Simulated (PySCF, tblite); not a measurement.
# C₃H₁₄AlGeNO: geometry, infrared bands and NMR shifts

Aim: predict the infrared bands and NMR shifts of C₃H₁₄AlGeNO (`C[N+](C)(C)[AlH2-][O][GeH3]`).

Programs: tblite 0.8.0 and PySCF 2.14.0, with density-fitted response routines of our own. Each step states its level of theory. These are calculated values for one molecule in the gas phase, unless marked as measured. Atoms count from 0, in the outputs and in this text.

**1. Starting geometry**

21 atoms, charge 0, multiplicity 1; geometry from: force field or distance geometry start.

Bonds of the start (Å): C0–N1 1.45, N1–C2 1.43, N1–C3 1.45, N1–Al4 1.94, Al4–O5 1.83, O5–Ge6 1.78, C0–H7 1.10, C0–H8 1.11, C0–H9 1.11, C2–H10 1.10, C2–H11 1.13, C2–H12 1.12, C3–H13 1.11, C3–H14 1.11, C3–H15 1.12, Al4–H16 1.59, Al4–H17 1.61, Ge6–H18 1.56, Ge6–H19 1.56, Ge6–H20 1.55.

**2. Relaxing the molecule with GFN2-xTB**

Job settings and geometry (Å):

```
{"job": {"kind": "relax", "xc": "GFN2-xTB", "basis": "xTB"}, "charge": 0, "multiplicity": 1}
C     -0.735500    -0.080600    -1.638500
N     -0.984200    -0.103900    -0.212800
C     -1.248100     1.182400     0.360500
C     -2.056300    -1.034900     0.103900
Al     0.635800    -0.829300     0.558100
O      2.075600    -0.037200    -0.246000
Ge     3.214400     0.717400     0.892400
H     -1.659700     0.154100    -2.188500
H      0.054400     0.681900    -1.790700
H     -0.334200    -1.072800    -1.929900
H     -0.795500     1.976100    -0.255600
H     -2.374400     1.276200     0.418700
H     -0.910600     1.271600     1.422300
H     -2.099500    -1.165800     1.204200
H     -3.052000    -0.657100    -0.208800
H     -1.793200    -2.007300    -0.374400
H      0.656500    -0.709400     2.138900
H      0.615500    -2.394900     0.169600
H      3.908000     1.881800     0.125700
H      4.342700    -0.307600     1.221700
H      2.531300     1.276200     2.169800
```

The run is started by

```
$ OMP_NUM_THREADS=1 python probes_run.py task.json out
```

One launch serves the whole session: the jobs run in the order shown.

Log:

```text
step      E/eV     max force
  0    -643.16686    2.663
  1    -643.41297    1.862
  2    -643.64165    0.977
  3    -643.69728    0.705
  4    -643.75093    0.478
  5    -643.76295    0.420
  6    -643.79106    0.363
  7    -643.80371    0.356
  8    -643.81955    0.268
  9    -643.82974    0.275
 10    -643.84247    0.303
 11    -643.85624    0.350
 12    -643.87369    0.437
 13    -643.89629    0.498
 14    -643.92307    0.412
 15    -643.94575    0.370
 16    -643.96355    0.381
 17    -643.97851    0.327
 18    -643.99171    0.281
 19    -644.00603    0.287
 20    -644.02098    0.416
 21    -644.03609    0.546
 22    -644.05300    0.539
 23    -644.06963    0.332
 24    -644.08003    0.243
 25    -644.08665    0.283
 26    -644.09236    0.262
 27    -644.09835    0.232
 28    -644.10398    0.268
 29    -644.10958    0.185
 30    -644.11360    0.141
 31    -644.11786    0.118
 32    -644.12022    0.134
 33    -644.12328    0.097
 34    -644.12489    0.096
 35    -644.12655    0.090
 36    -644.12826    0.108
 37    -644.13013    0.110
 38    -644.13168    0.089
 39    -644.13283    0.065
 40    -644.13368    0.065
 41    -644.13447    0.090
 42    -644.13536    0.106
 43    -644.13643    0.105
 44    -644.13758    0.083
 45    -644.13854    0.058
 46    -644.13925    0.067
 47    -644.13999    0.091
 48    -644.14112    0.111
 49    -644.14298    0.117
 50    -644.14562    0.120
 51    -644.14861    0.110
 52    -644.15118    0.082
 53    -644.15279    0.076
 54    -644.15378    0.064
 55    -644.15463    0.063
 56    -644.15545    0.061
 57    -644.15622    0.076
 58    -644.15698    0.075
 59    -644.15791    0.078
 60    -644.15871    0.098
 61    -644.15982    0.137
 62    -644.16117    0.143
 63    -644.16245    0.098
 64    -644.16327    0.052
 65    -644.16391    0.058
 66    -644.16471    0.090
 67    -644.16566    0.116
 68    -644.16658    0.092
 69    -644.16727    0.060
 70    -644.16788    0.066
 71    -644.16874    0.090
 72    -644.17012    0.146
 73    -644.17196    0.157
 74    -644.17382    0.100
 75    -644.17489    0.063
 76    -644.17545    0.047
 77    -644.17600    0.047
 78    -644.17668    0.040
 79    -644.17719    0.034
 80    -644.17754    0.036
 81    -644.17778    0.033
 82    -644.17807    0.039
 83    -644.17850    0.037
 84    -644.17910    0.061
 85    -644.17964    0.062
 86    -644.18008    0.061
 87    -644.18050    0.048
 88    -644.18102    0.045
 89    -644.18158    0.048
 90    -644.18202    0.041
 91    -644.18230    0.041
 92    -644.18253    0.036
 93    -644.18272    0.027
 94    -644.18287    0.026
 95    -644.18301    0.027
 96    -644.18315    0.033
 97    -644.18332    0.034
 98    -644.18346    0.025
 99    -644.18356    0.019
100    -644.18364    0.020
101    -644.18371    0.021
102    -644.18378    0.020
103    -644.18384    0.018
104    -644.18389    0.016
105    -644.18394    0.017
106    -644.18401    0.020
107    -644.18409    0.019
108    -644.18415    0.014
109    -644.18418    0.012
110    -644.18420    0.011
111    -644.18423    0.012
112    -644.18426    0.016
113    -644.18431    0.018
114    -644.18437    0.019
115    -644.18442    0.015
116    -644.18446    0.011
117    -644.18448    0.009
```

The steps of the relaxation: (not every step is listed)

```
step  energy from step 0 (eV)  largest force (eV/Å)
   0                   0.0000                2.6632
   1                  -0.2461                1.8619
   2                  -0.4748                0.9766
   3                  -0.5304                0.7050
   4                  -0.5841                0.4781
   5                  -0.5961                0.4204
   6                  -0.6242                0.3626
   7                  -0.6368                0.3558
   8                  -0.6527                0.2678
  18                  -0.8248                0.2811
  28                  -0.9371                0.2679
  38                  -0.9648                0.0890
  48                  -0.9743                0.1109
  58                  -0.9901                0.0752
  68                  -0.9997                0.0918
  78                  -1.0098                0.0396
  88                  -1.0142                0.0450
  98                  -1.0166                0.0251
 108                  -1.0173                0.0141
 112                  -1.0174                0.0162
 113                  -1.0174                0.0184
 114                  -1.0175                0.0194
 115                  -1.0176                0.0147
 116                  -1.0176                0.0108
 117                  -1.0176                0.0091
```

Distances of close pairs at the start and the end, largest changes first:

```
   bond  before (Å)  after (Å)  change (Å)
 Al4–O5       1.829      1.687      -0.142
 N1–Al4       1.935      2.058      +0.123
Ge6–H19       1.560      1.498      -0.061
 O5–Ge6       1.778      1.721      -0.058
Al4–H17       1.613      1.556      -0.057
Ge6–H20       1.553      1.502      -0.050
Ge6–H18       1.557      1.510      -0.047
 C2–H11       1.132      1.095      -0.036
```

The end geometry stands in the next job.

**3. Infrared spectrum with GFN2-xTB**

Job settings and geometry (Å):

```
{"job": {"kind": "ir", "xc": "GFN2-xTB", "basis": "xTB"}, "charge": 0, "multiplicity": 1}
C     -0.541613    -0.022635    -1.524241
N     -0.928420    -0.166608    -0.130887
C     -1.190240     1.126045     0.478927
C     -2.098617    -1.019997    -0.020163
Al     0.534524    -1.170054     0.913017
O      1.860433    -0.134378     0.788991
Ge     3.240166     0.890118     0.704856
H     -1.352985     0.395478    -2.130232
H      0.331643     0.625682    -1.588784
H     -0.263803    -1.003485    -1.911456
H     -0.311171     1.759735     0.367885
H     -2.055880     1.620983     0.025405
H     -1.368217     0.979849     1.545044
H     -2.347261    -1.142878     1.032391
H     -2.958800    -0.604504    -0.555234
H     -1.857926    -2.002348    -0.422740
H     -0.128675    -1.201341     2.320216
H      0.627540    -2.454835     0.040242
H      3.145710     1.649885    -0.597211
H      4.478827     0.047627     0.741497
H      3.175843     1.844603     1.863048
```

Log:

```text
mode    cm-1     km/mol
  1      24.1      0.14
  2      45.7      1.62
  3      47.0      1.40
  4     127.4      0.64
  5     146.1      1.76
  6     150.1      0.27
  7     171.9      4.05
  8     195.9      0.35
  9     236.1      0.39
 10     253.4      0.15
 11     280.1      3.09
 12     374.4     39.97
 13     417.2      2.27
 14     426.6      0.10
 15     461.7     68.56
 16     486.0      9.91
 17     524.1      3.08
 18     591.3     97.12
 19     598.7    115.32
 20     685.5    699.58
 21     762.0    486.97
 22     800.5    327.31
 23     810.6    207.71
 24     816.5    199.33
 25     883.3     26.62
 26     902.7    189.56
 27    1021.5      0.00
 28    1042.5      6.36
 29    1043.7     10.18
 30    1075.6      8.62
 31    1080.2      9.61
 32    1220.4      7.47
 33    1262.2      2.18
 34    1271.5      5.35
 35    1402.5      3.97
 36    1404.1      1.41
 37    1426.5      4.43
 38    1453.4      0.02
 39    1465.7      0.94
 40    1468.8      4.71
 41    1471.1      9.43
 42    1472.8     14.22
 43    1489.0     29.50
 44    1710.3    504.89
 45    1729.1    111.56
 46    1888.3    180.58
 47    1975.6    497.51
 48    2014.5    523.31
 49    2931.0     12.34
 50    2934.1     20.77
 51    2939.4    116.06
 52    2996.6      6.96
 53    2999.1      6.68
 54    3010.5      3.24
 55    3014.5     27.85
 56    3019.3     15.71
 57    3022.7     16.36
```

The strongest bands and the atoms that carry them (share of the mass-weighted mode):

```
cm⁻¹  km/mol                                  atoms
 686   699.6           H17 43 %, H16 42 %, Al4 12 %
 762   487.0  H20 28 %, H18 26 %, H19 25 %, O5 10 %
 800   327.3                     H16 44 %, H17 44 %
 811   207.7           H19 45 %, H20 39 %, H18 14 %
 816   199.3           H18 57 %, H20 24 %, H19 17 %
1710   504.9                     H17 48 %, H16 46 %
1976   497.5           H20 60 %, H18 25 %, H19 14 %
2014   523.3                     H19 74 %, H20 23 %
```

**4. Shielding tensors: PBE0/pcSseg-1**

Settings changed since step 3:

```diff
@@ -1,2 +1,2 @@
-{"job": {"kind": "ir", "xc": "GFN2-xTB", "basis": "xTB"}, "charge": 0, "multiplicity": 1}
+{"job": {"kind": "nmr", "xc": "PBE0", "basis": "pcSseg-1"}, "charge": 0, "multiplicity": 1}
 C     -0.541613    -0.022635    -1.524241
```

Level: GIAO PBE0/pcSseg-1 NMR shielding, non-relativistic, gas phase.

Log:

```text
coarse grid: 74216 points
cycle   1  E = -2571.0877822892  dE = -1.083e-01  |g| = 1.245e+00  |ddm| = 3.960e+00
cycle   2  E = -2570.5250788878  dE =  5.627e-01  |g| = 2.048e+00  |ddm| = 2.605e+00
cycle   3  E = -2571.2630538547  dE = -7.380e-01  |g| = 3.603e-01  |ddm| = 2.187e+00
cycle   4  E = -2571.2846111240  dE = -2.156e-02  |g| = 9.464e-02  |ddm| = 2.912e-01
cycle   5  E = -2571.2854266667  dE = -8.155e-04  |g| = 1.305e-02  |ddm| = 6.047e-02
cycle   6  E = -2571.2854492629  dE = -2.260e-05  |g| = 3.744e-03  |ddm| = 1.222e-02
cycle   7  E = -2571.2854516133  dE = -2.350e-06  |g| = 1.696e-03  |ddm| = 3.879e-03
final grid: 155960 points
cycle   8  E = -2571.2854937593  dE =  5.589e-07  |g| = 2.555e-03  |ddm| = 3.622e-03
cycle   9  E = -2571.2854921070  dE =  1.652e-06  |g| = 3.834e-03  |ddm| = 4.405e-03
cycle  10  E = -2571.2854951050  dE = -2.998e-06  |g| = 1.398e-04  |ddm| = 2.594e-03
cycle  11  E = -2571.2854951084  dE = -3.437e-09  |g| = 3.338e-05  |ddm| = 1.136e-04
cycle  12  E = -2571.2854951086  dE = -1.655e-10  |g| = 9.849e-06  |ddm| = 2.860e-05
converged SCF energy = -2571.2854951086

GIAO shielding tensors (ppm)
atom      isotropic    diamagn.    paramagn.     s11        s22        s33       span
  0 C      139.986     250.482    -110.496    116.853    119.663    183.442     66.588
  1 N      226.882     322.996     -96.114    207.036    234.347    239.262     32.226
  2 C      140.008     250.201    -110.193    116.717    120.051    183.255     66.537
  3 C      142.881     248.179    -105.298    119.611    120.209    188.824     69.213
  4 Al     434.569     798.507    -363.938    399.760    422.350    481.596     81.836
  5 O      335.642     407.340     -71.698    264.076    344.165    398.685    134.609
  6 Ge    1424.538    2755.328   -1330.789   1299.413   1314.188   1660.014    360.601
  7 H       29.698      31.681      -1.984     26.037     27.192     35.863      9.826
  8 H       28.897      33.290      -4.393     23.742     28.528     34.420     10.678
  9 H       28.833      32.345      -3.511     24.904     26.477     35.119     10.215
 10 H       28.929      33.228      -4.299     23.824     28.567     34.394     10.570
 11 H       29.685      31.514      -1.829     26.010     27.219     35.827      9.817
 12 H       28.843      32.168      -3.325     24.949     26.458     35.123     10.174
 13 H       28.982      30.665      -1.683     24.541     26.924     35.481     10.940
 14 H       29.880      29.898      -0.018     26.323     27.068     36.249      9.926
 15 H       28.963      30.671      -1.708     24.492     26.960     35.438     10.946
 16 H       27.927      32.711      -4.785     24.381     26.580     32.820      8.440
 17 H       27.929      32.769      -4.841     24.413     26.571     32.802      8.389
 18 H       26.580      29.469      -2.889     19.212     23.756     36.772     17.560
 19 H       26.576      27.970      -1.394     19.517     22.160     38.051     18.534
 20 H       26.562      28.612      -2.050     19.659     22.604     37.424     17.765
```

Run time: 1.7 min. Hardware: 1 thread of Arm Neoverse N1, shared host; peak memory 0.98 GiB.

Shifts follow as δ = σ(reference) − σ, with reference shieldings (ppm) from runs at the same level and on the same kind of geometry: 1H TMS 31.72, 13C TMS 186.9, 15N NH3 267.7, 17O H2O 336.1, 73Ge GeMe4 1331, 27Al AlH4- 490.0. The references are single molecules in the gas phase, so shifts against H2O, NH3, PH3, H3PO4 or CFCl3 are not on the usual liquid scales and can be off by tens of ppm. Shifts against hydride references such as AlH4− lie on their own scale. Atoms listed in one row are averaged.

```
                          atoms                              environment  σ (ppm)  δ (ppm)
                     C0, C2, C3                methyl carbon bonded to N    141.0     46.0
                  H18, H19, H20      hydrogen on a germanium bonded to O    26.57     5.14
                       H16, H17  hydrogen on an aluminium bonded to N, O    27.93     3.79
H7, H8, H9, H10, H11 and 4 more  hydrogen on a methyl carbon bonded to N    29.19     2.53
                             N1         donor nitrogen of a Lewis adduct    226.9     40.8
                            Al4            aluminium bonded to N, O, 2 H    434.6     55.4
                             O5                  oxygen bonded to Al, Ge    335.6      0.4
                            Ge6               germanium bonded to O, 3 H     1425      -94
```

Charges from the same density, by scheme (e):

```
     atoms  Mulliken    IAO  Hirshfeld  ESP fit
C0, C2, C3     -0.10  -0.31      -0.05    -0.45
        N1     -0.77  -0.19      -0.02     0.17
       Al4      0.97   0.77       0.36     0.75
        O5     -0.95  -0.89      -0.40    -0.49
       Ge6      0.59   0.76       0.38     0.41
```

Mayer bond orders: C0–N1 0.91, N1–C2 0.91, N1–C3 0.91, N1–Al4 0.33, Al4–O5 0.80, O5–Ge6 0.83.

Orbitals, density, ELF and potential are computed afterwards from the orbital file.

Frontier orbitals at PBE0/pcSseg-1, with the share of their density that lies nearest to each atom:

```
orbital  energy (eV)                                      lies on
   HOMO        -6.95            H16, H17 about 31 % each; O5 24 %
   LUMO         0.72  4 H atoms about 10 % each; O5 11 %; H20 9 %
```

ELF in a plane through or near 6 of the atoms.

Ten even steps from ' ' (0.00) to '@' (1.00):
```
                                                        
                                                        
                                                        
                        ......                          
                        ..::::..                        
        ..::..    ....      ....                        
      ==%%%%++  ..**##::####..    ::==::                
      ##@@@@##::--%%%%**####  ....==##==..              
      ##@@@@++..::##--%%  ..==%%====..==--..            
      --++==--**--####%%::::@@****%%--@@@@%%::          
        ::::==**==--****  ..##::==####@@@@@@++          
          ::::..::....      ::++++::..@@@@@@::          
          ::**%%%%--          ..      ::**::            
          ::##@@@@++                                    
          ..**%%%%--                                    
            ..==--                                      
                                                        
                                                        
                                                        
                                                        
```
The map spans 14.0 Å across and 9.5 Å up, centred on the molecule. Atoms in the plane (x, y in Å): N1 (1.0, -0.1), C3 (2.3, 0.6), Al4 (-0.4, 1.5), O5 (-1.9, 0.7), Ge6 (-3.4, -0.1), H14 (3.1, -0.2).

On the surface of density 0.002 e/bohr³ the electrostatic potential runs from -1.28 to 1.27 V.

**5. Results**

| quantity | value |
| --- | --- |
| strongest single infrared mode (GFN2-xTB) | 686 cm⁻¹, 700 km/mol |
| zero-point energy (GFN2-xTB) | 99.3 kcal/mol |
| 13C shifts against TMS (PBE0/pcSseg-1, means over atoms taken as alike) | 46.0 ppm |
| 1H shifts against TMS (PBE0/pcSseg-1, means over atoms taken as alike) | 5.14, 3.79, 2.53 ppm |
| 15N shifts against NH3 (PBE0/pcSseg-1) | 40.8 ppm |
| 27Al shifts against AlH4- (PBE0/pcSseg-1) | 55.4 ppm |
| 17O shifts against H2O (PBE0/pcSseg-1) | 0.4 ppm |
| 73Ge shifts against GeMe4 (PBE0/pcSseg-1) | -94 ppm |
| surface potential, least and greatest | -1.28 V and 1.27 V |

**Reading.** Over 117 steps the energy fell by 1.018 eV; of the close pairs, Al4–O5 changed most, 1.829 to 1.687 Å. All 57 modes are real, so the xTB geometry is a minimum. The strongest single mode, at 686 cm⁻¹, moves mainly H17 and H16. Unscaled tight-binding wavenumbers are off by several per cent, some by more. Its intensities can rank the bands wrongly. At PBE0/pcSseg-1: Shielding is most anisotropic at Ge6 (span 361 ppm, paramagnetic term -1331 ppm). Spin-orbit coupling is left out, which matters for shieldings and couplings at and beside the heavy atoms.
